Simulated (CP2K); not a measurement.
# CH2NSn (SMILES N#[C][SnH2]): GFN2-xTB

What is the vertical electron affinity of CH2NSn at GFN2-xTB? 

The calculation is run with CP2K 2026.2.

1 further run of the same task is left out (set aside as unsound or not needed).

## (1) Starting point

CH2NSn: 5 atoms, total charge 0, spin state doublet. As SMILES, `N#[C][SnH2]`. The coordinates come from a PBE0-D4/def2-TZVP relaxation.

Bond lengths: N1–C2 1.154 Å, C2–Sn3 2.115 Å, Sn3–H4 1.710 Å, Sn3–H5 1.710 Å. Angles: N1–C2–Sn3 175.8°, C2–Sn3–H4 105.7°, C2–Sn3–H5 105.7°, H4–Sn3–H5 113.6°.

## (2) A single-point energy at GFN2-xTB

The input, qs.inp:

```
&global
 project qs
 run_type ENERGY
 print_level MEDIUM
&end global

&force_eval
 method QUICKSTEP
 &dft
  charge 0
  multiplicity 2
  spin_polarized T
  &qs
   method XTB
   eps_default 1.0E-10
   &xtb
    gfn_type TBLITE
    &tblite
     method GFN2
    &end tblite
    check_atomic_charges F
   &end xtb
  &end qs
  &poisson
   periodic NONE
   poisson_solver ANALYTIC
  &end poisson
  &scf
   scf_guess ATOMIC
   eps_scf 1.0E-07
   max_scf 150
   added_mos 8
   &diagonalization
    algorithm STANDARD
   &end diagonalization
   &mixing
    method DIRECT_P_MIXING
    alpha 0.4
   &end mixing
   &smear ON
    method FERMI_DIRAC
    electronic_temperature [K] 300
    fixed_magnetic_moment 1.0
   &end smear
  &end scf
  &print
   &moments
    periodic F
    reference COM
    max_moment 1
   &end moments
   &mo ON
    energies T
    occupation_numbers T
    ndigits 6
    &each
     qs_scf 0
    &end each
    add_last NUMERIC
   &end mo
   &hirshfeld OFF
   &end hirshfeld
  &end print
 &end dft
 &subsys
  &cell
   abc [angstrom] 12.5 13.5 12.8
   periodic NONE
  &end cell
  &coord
   N      7.491150     5.009950     7.824800
   C      7.163350     5.694150     6.955200
   Sn     6.666950     6.876750     5.272900
   H      5.008850     6.583850     4.975200
   H      7.006350     8.490050     5.726600
  &end coord
 &end subsys
&end force_eval
```

Run with:

```bash
OMP_NUM_THREADS=1 cp2k.psmp qs.inp > qs.out
```

Standard output:

```text
CP2K| version string:                                       CP2K version 2026.2
[...]
 GLOBAL| Method name                                                        CP2K
[...]
 GLOBAL| Run type                                                         ENERGY
[...]
                             - Atoms:                                          5
[...]
                             - Spherical basis functions:                     19
[...]
 Number of electrons:                                                          8
[...]
  *** SCF run converged in    23 steps ***
[...]
  Fermi energy:                                                -0.34116340532151
[...]
 TB_DIPOLE| Moment [Debye]         -0.57999842       1.31224678      -1.79295892
 TB_DIPOLE| Derivative [a.u.]       0.00000000       0.00000000       0.00000000
[...]
 ENERGY| Total FORCE_EVAL ( QS ) energy [hartree]             -8.076591308509405
[...]
```

Run time: 0.3 s. Hardware: 1 thread of Arm Neoverse V1, shared host.

## (3) The singlet anion, same level

The input, run.inp:

```
&GLOBAL
   PROJECT run
   RUN_TYPE ENERGY
   PRINT_LEVEL MEDIUM
&END GLOBAL

&FORCE_EVAL
   METHOD Quickstep
   &DFT
      CHARGE -1
      &QS
         METHOD XTB
         EPS_DEFAULT 1.0E-10
         &XTB
            GFN_TYPE TBLITE
            &TBLITE
               METHOD GFN2
            &END TBLITE
            CHECK_ATOMIC_CHARGES F
         &END XTB
      &END QS
      &POISSON
         PERIODIC NONE
         POISSON_SOLVER ANALYTIC
      &END POISSON
      # SCF settings
      &SCF
         SCF_GUESS ATOMIC
         EPS_SCF 1.0E-07
         MAX_SCF 150
         ADDED_MOS 8
         &DIAGONALIZATION
            ALGORITHM STANDARD
         &END DIAGONALIZATION
         &MIXING
            METHOD DIRECT_P_MIXING
            ALPHA 0.4
         &END MIXING
         &SMEAR ON
            METHOD FERMI_DIRAC
            ELECTRONIC_TEMPERATURE [K] 300
         &END SMEAR
      &END SCF
      # extra output
      &PRINT
         &MOMENTS
            PERIODIC F
            REFERENCE COM
            MAX_MOMENT 1
         &END MOMENTS
         &MO ON
            ENERGIES T
            OCCUPATION_NUMBERS T
            NDIGITS 6
            &EACH
               QS_SCF 0
            &END EACH
            ADD_LAST NUMERIC
         &END MO
         &HIRSHFELD OFF
         &END HIRSHFELD
      &END PRINT
   &END DFT
   &SUBSYS
      # box in angstrom
      &CELL
         ABC 12.5 13.5 12.8
         PERIODIC NONE
      &END CELL
      &COORD
         N      7.491150     5.009950     7.824800
         C      7.163350     5.694150     6.955200
         Sn     6.666950     6.876750     5.272900
         H      5.008850     6.583850     4.975200
         H      7.006350     8.490050     5.726600
      &END COORD
   &END SUBSYS
&END FORCE_EVAL
```

Run with:

```bash
OMP_NUM_THREADS=1 cp2k.psmp -i run.inp > run.out 2>&1
```

Standard output:

```text
CP2K| version string:                                       CP2K version 2026.2
[...]
 GLOBAL| Method name                                                        CP2K
[...]
 GLOBAL| Run type                                                         ENERGY
[...]
                             - Atoms:                                          5
[...]
                             - Spherical basis functions:                     19
[...]
 Number of electrons:                                                         16
[...]
  *** SCF run converged in    15 steps ***
[...]
  Fermi energy:                                                -0.04338013812404
[...]
 TB_DIPOLE| Moment [Debye]          0.38045660       0.92792921      -3.37578361
 TB_DIPOLE| Derivative [a.u.]       0.00000000       0.00000000       0.00000000
[...]
 ENERGY| Total FORCE_EVAL ( QS ) energy [hartree]             -8.327156406628719
[...]
```

Wall time 0.26 s (1 thread of Arm Neoverse V1, shared host).

## (4) Outcome

Level: GFN2-xTB.

| quantity | value |
| --- | --- |
| doublet CH2NSn: total energy | -8.07659 Eh |
| doublet CH2NSn: dipole moment (from atomic charges alone) | 2.30 D |
| doublet CH2NSn: HOMO energy (highest over α and β) | -10.31 eV |
| doublet CH2NSn: LUMO energy (lowest over α and β) | -9.96 eV |
| doublet CH2NSn: dispersion energy | -6.15 kJ/mol |
| singlet anion: total energy | -8.32716 Eh |
| singlet anion: HOMO energy | -3.67 eV |
| singlet anion: LUMO energy | -0.28 eV |
| singlet anion: HOMO–LUMO gap | 3.39 eV |
| singlet anion: dispersion energy | -9.55 kJ/mol |
| vertical electron affinity (to the singlet anion) | 6.818 eV |

**Reading.** At fixed nuclei the extra electron is bound by 6.82 eV (658 kJ/mol). A minimal valence basis can't be trusted even for the sign of an electron affinity. No empirical shift is applied, and without it xTB methods put this difference several eV too high. The dipole (doublet CH2NSn) comes from point charges on the atoms alone, without atomic dipoles, so it is partial.
